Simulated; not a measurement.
# Monolayer Sb (honeycomb type, a generated structure): relaxation and tunnelling images, part 2 of 3

Aim: relax monolayer Sb (honeycomb type, a generated structure), then simulate its STM images at several biases.

DFT PBE+D3(BJ), scalar-relativistic, plane waves, PAW.

**4. Relaxing the atoms**

Input file input.yaml:

```yaml
crystal:
  lattice:
    - [4.0650359194, -2.9e-09, 0.0]
    - [-2.0325179572, 3.520424375, 0.0]
    - [0.0, 0.0, 21.6514364833]
  atoms:
    - { symbol: Sb, position: [0.3333333333, 0.6666666667, 0.5381368803] }
    - { symbol: Sb, position: [0.6666666667, 0.3333333333, 0.4618631197] }
basis:
  ecutwfc: 420
  fft_grid_basis: typed
kpoints:
  mp_grid: { grid: [9, 9, 1] }
hamiltonian:
  xc: pbe
  dispersion: d3bj
scf:
  occupations: { method: gaussian, width: 0.05 }
output:
  forces: true
  eigenvalues: true
efield:
  axis: 3
  dipole_correction: true
  ramp_width: 0.04
relax:
  adjacent_minimum: "off"
  f_tol: 0.04
  max_steps: 40
```

The run is started by

```console
dft run input.yaml --threads 1 --pin off --max-ram 2211MiB --backend cpu --events-out ev --progress --plain --runs-dir out
```

Standard output:

```text
Warning: RAYON_NUM_THREADS=1 ignored (pool sized by the plan → 1); use --threads N
Engine: dft, aarch64-unknown-linux-gnu
Pseudopotentials: kind: paw
Pseudopotential: Sb, paw, valence charge 15, recommended cutoff 420 eV (normal), Sb.paw
Functional definition: PBE
  parameter kappa = 0.804
  parameter beta = 0.06672455060314922
  exchange = pbe_x(kappa = kappa, mu = beta*pi^2/3)
  correlation = pbe_c(beta = beta)
Crystal: 2 atoms, lattice volume = 309.846 Å³
Basis set: ecut = 420 eV, 6049 PW (Γ), exchange–correlation on 60×60×300 points (8 copies of the dense FFT grid, shifted against one another)
Bands: 19, of which v1, the nominal top of the filled ones, is band 15 counted from 1 (14 counted from 0)
Symmetry: 6 space group operations
k-points: 12 of 81 (time reversal used)
Non-local potential: Sb, projectors of the file, l = 0: 2, l = 1: 2, l = 2: 2, l = 3: 2
PAW form: soft (Blöchl's): semilocal exchange-correlation on the pseudo side does not see the compensation charge
PAW one-centre angular grid: Sb, 590 points (default); XC on 64 Gauss nodes
Initial density: superposition of atomic densities (neutral atoms: chi_scale 0, normalization atom), corrected by the library's trained network
Initial wavefunctions: pseudopotential atomic-orbital guess
Functional: x = pbe(κ = 0.804, μ = 0.2195149727645171), c = pbe(β = 0.06672455060314922)
SCF iter   1: F=—  HF=-12969.287740 eV  |F-HF|=—  |Δ(HF+E_count)|=         —  Δρ=7.74e-4  dr2=3.18e-3  ethr=1.77e-3  p=0.000 e·Å  D=6.56e-16 V/Å  ΔV_dip=-0.00 eV  dr2_dipole=4.69e-10  V_vac-E_F(+/−)=4.24/4.24 eV  ⟨swp⟩=8.3  Hψ=1436  notcnv=0
efield: sawtooth ramp at fractional position 0.9800 (placed from the atoms, in the widest stretch of the axis that holds none; the zero of the levels goes with the place), width 0.0400; the density the first Hamiltonian is built on has a dipole p = 0.000 e·Å; the dipole correction subtracts the counter field D = 6.56e-16 V/Å, which shifts the + side's vacuum level by -0.00 eV against the − side's; the planar-averaged density in the ramp window peaks in size at 2.8e-7 e/Å³
preconditioner: auto → Resta (q_TF=auto, 1.849 Å⁻¹)  ε∞=1.7  [insulator: Δε(μ)=1.192 eV  Ē_g=7.922 eV  σ=0.050 eV  W_gap=1.00  n_scr=30 (ndim 8)  ℏωp=6.7 eV  f_vac=0.729  D(μ)=0.00/eV (n_scr^D=0)  ε∞_Penn≈1.7  vacuum switching on, ρ_ref=4.6e-3 e/Å³]
SCF iter   2: F=—  HF=-12969.287907 eV  |F-HF|=—  |Δ(HF+E_count)|=   1.67e-4  Δρ=4.80e-4  dr2=1.16e-3  ethr=1.06e-5  p=-0.000 e·Å  D=-8.02e-6 V/Å  ΔV_dip=0.00 eV  dr2_dipole=2.76e-9  V_vac-E_F(+/−)=4.16/4.16 eV  ⟨swp⟩=2.0  Hψ=544  notcnv=0
SCF iter   3: F=—  HF=-12969.288519 eV  |F-HF|=—  |Δ(HF+E_count)|=   6.12e-4  Δρ=1.96e-4  dr2=9.41e-5  ethr=3.87e-6  p=0.000 e·Å  D=2.43e-5 V/Å  ΔV_dip=-0.00 eV  dr2_dipole=4.43e-8  V_vac-E_F(+/−)=4.11/4.11 eV  ⟨swp⟩=2.0  Hψ=444  notcnv=0
iter 4 did not close the SCF: its close was put off for the readings that it lacked (scf_convergence_deferred on its scf_iter line)
SCF iter   4: F=-12969.288588 eV  HF=-12969.288585 eV  |F-HF|=3.05e-6  |Δ(HF+E_count)|=   6.64e-5  Δρ=6.20e-5  dr2=1.14e-5  ethr=3.14e-7  p=-0.000 e·Å  D=-5.81e-5 V/Å  ΔV_dip=0.00 eV  dr2_dipole=2.69e-7  V_vac-E_F(+/−)=4.10/4.10 eV  ⟨swp⟩=2.0  Hψ=432  notcnv=0
iter 5 did not close the SCF: its close was put off for the readings that it lacked (scf_convergence_deferred on its scf_iter line)
SCF iter   5: F=-12969.288566 eV  HF=-12969.288597 eV  |F-HF|=3.09e-5  |Δ(HF+E_count)|=   1.15e-5  Δρ=3.14e-5  dr2=2.80e-5  ethr=3.78e-8  p=0.000 e·Å  D=2.64e-4 V/Å  ΔV_dip=-0.01 eV  dr2_dipole=5.52e-6  V_vac-E_F(+/−)=4.10/4.10 eV  ⟨swp⟩=2.0  Hψ=408  notcnv=0
SCF iter   6: F=-12969.288591 eV  HF=-12969.288593 eV  |F-HF|=1.87e-6  |Δ(HF+E_count)|=   3.51e-6  Δρ=1.35e-5  dr2=2.79e-6  ethr=3.78e-8  p=-0.000 e·Å  D=-7.58e-5 V/Å  ΔV_dip=0.00 eV  dr2_dipole=4.55e-7  V_vac-E_F(+/−)=4.10/4.10 eV  ⟨swp⟩=6.7  Hψ=1078  notcnv=0
SCF 1 converged in 6 iterations: F = -12969.288591 eV  dr2 = 2.79e-6
relax step   1: F+E_penalty+E_count = -12969.28859112 eV  Δ(F+E_penalty+E_count) = +0.000e0 eV  max|allowed force component| = 1.161e-3 eV/Å  Δτ_max = 0.0000 Å  (6 SCF iters, dr2 threshold 4.00e-5 eV, accepted)
Initial density: handed on by an earlier stage of this run
Initial wavefunctions: those handed on with the density
iter 1 solved again at ethr=9.33e-9 eV; its pass at ethr=3.10e-3 eV (dr2=2.80e-6 eV) is discarded
SCF iter   1: F=—  HF=-12969.288589 eV  |F-HF|=—  |Δ(HF+E_count)|=         —  Δρ=1.35e-5  dr2=2.80e-6  ethr=9.33e-9  p=-0.000 e·Å  D=-7.58e-5 V/Å  ΔV_dip=0.00 eV  dr2_dipole=4.56e-7  V_vac-E_F(+/−)=4.10/4.10 eV  ⟨swp⟩=1.0  Hψ=744  notcnv=0
efield: sawtooth ramp at fractional position 0.9800 (handed on by an earlier solve), width 0.0400; the density the first Hamiltonian is built on has a dipole p = -0.000 e·Å; the dipole correction subtracts the counter field D = -7.58e-5 V/Å, which shifts the + side's vacuum level by +0.00 eV against the − side's; the planar-averaged density in the ramp window peaks in size at 3.2e-9 e/Å³
preconditioner: auto → Resta (q_TF=auto, 1.849 Å⁻¹)  ε∞=1.7  [insulator: Δε(μ)=1.170 eV  Ē_g=7.925 eV  σ=0.050 eV  W_gap=1.00  n_scr=30 (ndim 8)  ℏωp=6.7 eV  f_vac=0.728  D(μ)=0.00/eV (n_scr^D=0)  ε∞_Penn≈1.7  vacuum switching on, ρ_ref=4.6e-3 e/Å³]
SCF iter   2: F=—  HF=-12969.288594 eV  |F-HF|=—  |Δ(HF+E_count)|=   5.26e-6  Δρ=1.58e-5  dr2=8.04e-6  ethr=9.33e-9  p=0.000 e·Å  D=1.43e-4 V/Å  ΔV_dip=-0.00 eV  dr2_dipole=1.61e-6  V_vac-E_F(+/−)=4.10/4.10 eV  ⟨swp⟩=2.9  Hψ=405  notcnv=0
SCF iter   3: F=—  HF=-12969.288593 eV  |F-HF|=—  |Δ(HF+E_count)|=   8.80e-7  Δρ=4.90e-6  dr2=2.08e-7  ethr=9.33e-9  p=-0.000 e·Å  D=-1.78e-5 V/Å  ΔV_dip=0.00 eV  dr2_dipole=2.48e-8  V_vac-E_F(+/−)=4.10/4.10 eV  ⟨swp⟩=2.0  Hψ=252  notcnv=0
SCF iter   4: F=-12969.288594 eV  HF=-12969.288594 eV  |F-HF|=1.82e-8  |Δ(HF+E_count)|=   2.08e-7  Δρ=1.27e-6  dr2=7.91e-9  ethr=3.33e-10  p=-0.000 e·Å  D=-6.43e-7 V/Å  ΔV_dip=0.00 eV  dr2_dipole=2.59e-11  V_vac-E_F(+/−)=4.10/4.10 eV  ⟨swp⟩=7.8  Hψ=952  notcnv=0
SCF 2 converged in 4 iterations: F = -12969.288594 eV  dr2 = 7.91e-9
relax step   2: F+E_penalty+E_count = -12969.28859361 eV  Δ(F+E_penalty+E_count) = -2.486e-6 eV  max|allowed force component| = 7.848e-4 eV/Å  Δτ_max = 0.0000 Å  (4 SCF iters, accepted)
SCF converged after 4 iterations
Free energy (F): -12969.288594 eV
Harris-Foulkes:  -12969.288594 eV  (|F-HF|=1.82e-8)
Internal energy: -12969.288594 eV  (E = F + TS)
E sigma→0 (E₀):  -12969.288594 eV
Fermi energy:    -1.337017 eV
Dipole field:    D = 0.000005 V/Å  (p = 0.000008 e·Å, saw-weighted, corrected)
Work function:   Φ+ = 4.1018 eV   Φ− = 4.1019 eV
Levels:          The Fermi level and band energies are counted from a zero that moves with the ramp; work functions are not
--- Per-component energies (eV) ---
  E_band       = -674.481964
  E_kinetic    = 412.997067
  E_local      = -17978.709614  (includes V_loc(G=0)·N_el)
  E_nonlocal   = 724.333082
  E_hartree    = 8673.359855
  E_xc         = -275.945267
  E_vxc        = -191.083289  (∫ρ·V_xc dr)
  E_paw        = -9150.599558  (= ΣΔE_a)
  E_vpaw       = -988.739723  (= ΣTr[D̂ρ^β])
  E_aug_tail   = -0.000003  (compensation charges beyond the density's cutoff)
  E_efield     = 0.000000  (sawtooth field / dipole correction)
  E_vefield    = 0.000000  (∫n·V_field dr)
  E_ewald      = 4625.750281
  E_disp       = -0.474437  (pairwise vdW)
  E_smearing   = -0.000000  (= −TS)
  E_closure    = -0.000000  (closes the sum)
  Σ components = -12969.288594   (vs F -12969.288594, Δ=0.00e0)
--- Forces (eV/Å), atoms counted from 1 ---
  atom   1  Sb    -0.00000000    -0.00000000    -0.00078391
  atom   2  Sb    -0.00000000     0.00000000     0.00078567
  max |Σ_I F_I| component: 1.75e-6 eV/Å
--- Band table (eV; the first three rows and the last of 12) ---
  k-point 0: bands = ["-30.6012", "-30.6012", "-30.5249", "-30.5249", "-30.4815", "-30.4132", "-30.4132", "-30.3751", "-30.3293", "-30.3293", "-13.4288", "-8.4163", "-2.7466", "-1.9210", "-1.9210", "-0.2532", "0.8630", "0.8630", "2.2307"]
  k-point 1: bands = ["-30.6003", "-30.5947", "-30.5241", "-30.5208", "-30.4795", "-30.4160", "-30.4135", "-30.3767", "-30.3370", "-30.3297", "-13.2925", "-8.4013", "-3.0507", "-2.6847", "-2.2195", "0.1640", "0.9601", "1.1352", "2.4235"]
  k-point 2: bands = ["-30.5978", "-30.5762", "-30.5222", "-30.5092", "-30.4730", "-30.4243", "-30.4152", "-30.3818", "-30.3579", "-30.3307", "-12.8921", "-8.4677", "-4.4330", "-2.7791", "-2.6141", "-0.5258", "1.5058", "1.5599", "2.7328"]
  k-point 11: bands = ["-30.5926", "-30.4944", "-30.4942", "-30.4942", "-30.4585", "-30.4584", "-30.4389", "-30.4054", "-30.4054", "-30.3367", "-10.5122", "-10.5122", "-5.6125", "-3.8841", "-3.8841", "-0.6099", "1.5654", "1.5654", "4.6024"]
--- Relaxed structure (2 steps of the walk, 2 accepted, 0 SCFs on fresh bases) ---
  F+E_penalty+E_count = -12969.28859361 eV   max|allowed force component| = 7.848e-4 eV/Å
  atoms:
    - { symbol: Sb, position: [0.3333333333333332, 0.6666666666666666, 0.5381368803] }
    - { symbol: Sb, position: [0.6666666666666666, 0.3333333333333333, 0.46186311969999994] }
```

It took 11 s on 1 thread of Arm Neoverse V2, shared host; peak memory 0.42 GiB.

Step by step:

```
step  energy from step 1 (eV/cell)  largest force component (eV/Å)
   1                        0.0000                          0.0012
   2                        0.0000                          0.0008
```

Step 1 is the start.

This gives gap on the mesh 1.17 eV.

**5. Densities by energy window**

The windows are in eV from the zero of bias; a denser mesh resolves them.

input.yaml: that of step 4 with these lines changed.

```diff
@@ -12,3 +12,3 @@
 kpoints:
-  mp_grid: { grid: [9, 9, 1] }
+  mp_grid: { grid: [30, 30, 1] }
 hamiltonian:
@@ -21,2 +21,16 @@
   eigenvalues: true
+  band_densities:
+    - { e_range: [-2.6, -1.8] }
+    - { e_range: [-1.8, -1.2] }
+    - { e_range: [-1.2, -0.85] }
+    - { e_range: [-0.85, 0.0] }
+    - { e_range: [0.0, 0.85] }
+    - { e_range: [0.85, 1.2] }
+    - { e_range: [1.2, 1.8] }
+    - { e_range: [1.8, 2.4] }
+  band_residual_tolerance: 1.0e-05
+  write_potential: true
+  elf: true
+  write_density: true
+  volumetric_format: npy
 efield:
@@ -25,5 +39,7 @@
   ramp_width: 0.04
-relax:
-  adjacent_minimum: "off"
-  f_tol: 0.04
-  max_steps: 40
+checkpoint:
+  read: start.run
+  write: ck
+  compress: false
+  write_wavefunctions: false
+  write_every: 100000
```

The run is started by

```console
dft run input.yaml --threads 1 --pin off --max-ram 2211MiB --backend cpu --events-out ev --progress --plain --runs-dir out
```

Standard output:

```text
Warning: RAYON_NUM_THREADS=1 ignored (pool sized by the plan → 1); use --threads N
[... 8 set-up lines as earlier in the session ...]
Crystal: 2 atoms, lattice volume = 309.846 Å³
Basis set: ecut = 420 eV, 6049 PW (Γ), exchange–correlation on 60×60×300 points (8 copies of the dense FFT grid, shifted against one another)
Bands: 19, of which v1, the nominal top of the filled ones, is band 15 counted from 1 (14 counted from 0)
[... 1 set-up line as earlier in the session ...]
k-points: 91 of 900 (time reversal used)
[... 3 set-up lines as earlier in the session ...]
Initial density: read from a saved state, or passed on in memory by an earlier SCF of this step, an earlier step, the calling program or the single point that the run made first
[... 2 set-up lines as earlier in the session ...]
iter 1 solved again at ethr=1.48e-6 eV; its pass at ethr=3.10e-3 eV (dr2=4.43e-4 eV) is discarded
SCF iter   1: F=—  HF=-12969.290823 eV  |F-HF|=—  |Δ(HF+E_count)|=         —  Δρ=3.12e-5  dr2=3.33e-6  ethr=1.48e-6  p=-0.000 e·Å  D=-6.43e-7 V/Å  ΔV_dip=0.00 eV  dr2_dipole=2.68e-11  V_vac-E_F(+/−)=4.11/4.11 eV  ⟨swp⟩=3.0  Hψ=15211  notcnv=0
efield: sawtooth ramp at fractional position 0.9800 (handed on by an earlier solve), width 0.0400; the density the first Hamiltonian is built on has a dipole p = -0.000 e·Å; the dipole correction subtracts the counter field D = -6.43e-7 V/Å, which shifts the + side's vacuum level by +0.00 eV against the − side's; the planar-averaged density in the ramp window peaks in size at 3.4e-9 e/Å³
preconditioner: auto → Resta (q_TF=auto, 1.849 Å⁻¹)  ε∞=1.7  [insulator: Δε(μ)=1.159 eV  Ē_g=7.928 eV  σ=0.050 eV  W_gap=1.00  n_scr=30 (ndim 8)  ℏωp=6.7 eV  f_vac=0.728  D(μ)=0.00/eV (n_scr^D=0)  ε∞_Penn≈1.7  vacuum switching on, ρ_ref=4.6e-3 e/Å³]
SCF iter   2: F=—  HF=-12969.290835 eV  |F-HF|=—  |Δ(HF+E_count)|=   1.18e-5  Δρ=1.59e-5  dr2=8.05e-7  ethr=1.11e-8  p=0.000 e·Å  D=1.05e-6 V/Å  ΔV_dip=-0.00 eV  dr2_dipole=1.20e-10  V_vac-E_F(+/−)=4.11/4.11 eV  ⟨swp⟩=2.9  Hψ=3211  notcnv=0
SCF iter   3: F=-12969.290835 eV  HF=-12969.290835 eV  |F-HF|=4.33e-8  |Δ(HF+E_count)|=   3.65e-8  Δρ=2.81e-6  dr2=5.08e-8  ethr=3.33e-10  p=-0.000 e·Å  D=-9.45e-6 V/Å  ΔV_dip=0.00 eV  dr2_dipole=7.06e-9  V_vac-E_F(+/−)=4.11/4.11 eV  ⟨swp⟩=16.3  Hψ=15899  notcnv=0
SCF 1 converged in 3 iterations: F = -12969.290835 eV  dr2 = 5.08e-8
NSCF: frozen V_eff on 60 k-points
efield: sawtooth ramp at fractional position 0.9800 (kept from the solve that this one continues, or follows in the run), width 0.0400; the density the first Hamiltonian is built on has a dipole p = -0.000 e·Å; the dipole correction subtracts the counter field D = -9.45e-6 V/Å, which shifts the + side's vacuum level by +0.00 eV against the − side's; the planar-averaged density in the ramp window peaks in size at 3.4e-9 e/Å³
WARN: The output density's exchange-correlation potential varies sharply where the density is thin. Do not read a vacuum level from v_tot or v_xc, or from such a field of the output density. On a cell that repeats whose density bears no net charge and no dipole along the vacuum's axis use v_es (v_loc + v_h of the components); under efield.dipole_correction with no amplitude use v_es + v_field, which holds any external_charges[].barrier, or the levels of the report's work_function block, which leave it out; under a non-zero efield.amplitude the vacuum is tilted and has no level; on a cell that repeats and bears such a dipole with no correction it is tilted too, and efield.dipole_correction with no amplitude gives each side of its ramp a level where efield: is served; in a cell that repeats whose density bears a net charge (total_charge, or a fill off its count) it is curved and has none; of a slab under crystal.periodic whose density bears no net charge use v_es, which has a level on each side, short of where the two are joined; of another it falls or rises all the way out and has none; of a slab beside external_charges read slab_vacuum_level instead, which it has where they leave it neutral. The grid or the basis barely resolves most such structure, and the values can differ between equally converged runs; as a rule a tighter scf.convergence.dr2_threshold does not remove it. Where the density itself ripples (under the LDA too) a higher basis.ecutwfc lessens it. The files hold the spikes' plane waves up to the density's cutoff. Files: v_tot_of_output_density and the like, and their columns of v_z.tsv (output.write_potential); v_xc_of_output_density and the like, and their columns of v_comp_z.tsv (output.write_potential_components). Measured: with its Gaussian average of σ = 0.25 Å subtracted twice, the exchange-correlation potential is over 0.1 eV at 1 of the grid points where the equally averaged density (valence and model cores) is under 1e-3 e/Å³, and 0.121 eV at the most among them, at an averaged density of 1.1e-9 e/Å³. The input density's (outcome.potential() and, of a run that writes arrays, v_tot and v_xc) is over 0.1 eV, so measured, at 2 points of its own thin density, 0.215 eV at the most. See output.write_potential in the manual, Limitations
SCF converged after 3 iterations
Free energy (F): -12969.290835 eV
Harris-Foulkes:  -12969.290835 eV  (|F-HF|=4.33e-8)
Internal energy: -12969.290835 eV  (E = F + TS)
E sigma→0 (E₀):  -12969.290835 eV
Fermi energy:    -1.344612 eV
Dipole field:    D = 0.000081 V/Å  (p = 0.000139 e·Å, saw-weighted, corrected)
Work function:   Φ+ = 4.1089 eV   Φ− = 4.1106 eV
Levels:          The Fermi level and band energies are counted from a zero that moves with the ramp; work functions are not
--- Per-component energies (eV) ---
  E_band       = -674.545917
  E_kinetic    = 412.984657
  E_local      = -17978.625867  (includes V_loc(G=0)·N_el)
  E_nonlocal   = 724.323420
  E_hartree    = 8673.283165
  E_xc         = -275.943199
  E_vxc        = -191.080177  (∫ρ·V_xc dr)
  E_paw        = -9150.588851  (= ΣΔE_a)
  E_vpaw       = -988.721550  (= ΣTr[D̂ρ^β])
  E_aug_tail   = -0.000003  (compensation charges beyond the density's cutoff)
  E_efield     = 0.000000  (sawtooth field / dipole correction)
  E_vefield    = 0.000000  (∫n·V_field dr)
  E_ewald      = 4625.750281
  E_disp       = -0.474437  (pairwise vdW)
  E_smearing   = -0.000000  (= −TS)
  E_closure    = -0.000000  (closes the sum)
  Σ components = -12969.290835   (vs F -12969.290835, Δ=0.00e0)
--- Forces (eV/Å), atoms counted from 1 ---
  atom   1  Sb     0.00000000    -0.00000000     0.00278943
  atom   2  Sb     0.00000000     0.00000000    -0.00280772
  max |Σ_I F_I| component: 1.83e-5 eV/Å
--- Band table (eV; the first three rows and the last of 91) ---
  k-point 0: bands = ["-30.6035", "-30.6035", "-30.5273", "-30.5273", "-30.4834", "-30.4155", "-30.4155", "-30.3769", "-30.3315", "-30.3315", "-13.4306", "-8.4180", "-2.7478", "-1.9228", "-1.9228", "-0.2547", "0.8613", "0.8613", "2.2301"]
  k-point 1: bands = ["-30.6034", "-30.6029", "-30.5273", "-30.5270", "-30.4832", "-30.4158", "-30.4155", "-30.3771", "-30.3322", "-30.3316", "-13.4183", "-8.4160", "-2.7417", "-2.0836", "-1.9539", "-0.1189", "0.8239", "0.8911", "2.2479"]
  k-point 2: bands = ["-30.6032", "-30.6011", "-30.5270", "-30.5258", "-30.4827", "-30.4165", "-30.4156", "-30.3775", "-30.3343", "-30.3317", "-13.3814", "-8.4107", "-2.7239", "-2.4540", "-2.0413", "0.1366", "0.7625", "0.9734", "2.3013"]
  k-point 90: bands = ["-30.5950", "-30.4968", "-30.4967", "-30.4967", "-30.4605", "-30.4604", "-30.4414", "-30.4074", "-30.4073", "-30.3388", "-10.5141", "-10.5140", "-5.6143", "-3.8857", "-3.8857", "-0.6115", "1.5641", "1.5642", "4.6014"]
--- Band densities, each state counted as filled ---
  window                                       electrons  max residual (eV)  cut levels
  e_range: [-2.6, -1.8]                         1.648889             3.1e-9           0
  e_range: [-1.8, -1.2]                         1.508889             3.4e-9           0
  e_range: [-1.2, -0.85]                        0.146667             3.3e-9           0
  e_range: [-0.85, 0]                           0.097778             3.1e-9           0
  e_range: [0, 0.85]                            0.324444             3.5e-6           0
  e_range: [0.85, 1.2]                          0.648889             3.2e-6           0
  e_range: [1.2, 1.8]                           1.180000             3.4e-6           0
  e_range: [1.8, 2.4]                           1.217778             1.5e-6           0
```

Run time: 65 s. Hardware: 1 thread of Arm Neoverse V2, shared host; peak memory 0.72 GiB.

Read from this run: gap on the mesh 1.16 eV.

band_densities.tsv:

```
# window	n_electrons	max_residual_ev	n_cut_levels
# fermi_ev = -1.344612
# range_zeros_ev = -1.344612
# range_zeros_ev: from where a range's energies are measured, in spin up and in spin down where the run solves two channels
e_range_-2.6_-1.8	1.648889	3.140e-9	0
e_range_-1.8_-1.2	1.508889	3.436e-9	0
e_range_-1.2_-0.85	0.146667	3.285e-9	0
e_range_-0.85_0	0.097778	3.059e-9	0
e_range_0_0.85	0.324444	3.462e-6	0
e_range_0.85_1.2	0.648889	3.245e-6	0
e_range_1.2_1.8	1.180000	3.352e-6	0
e_range_1.8_2.4	1.217778	1.506e-6	0
```

[end of part 2 of 3]
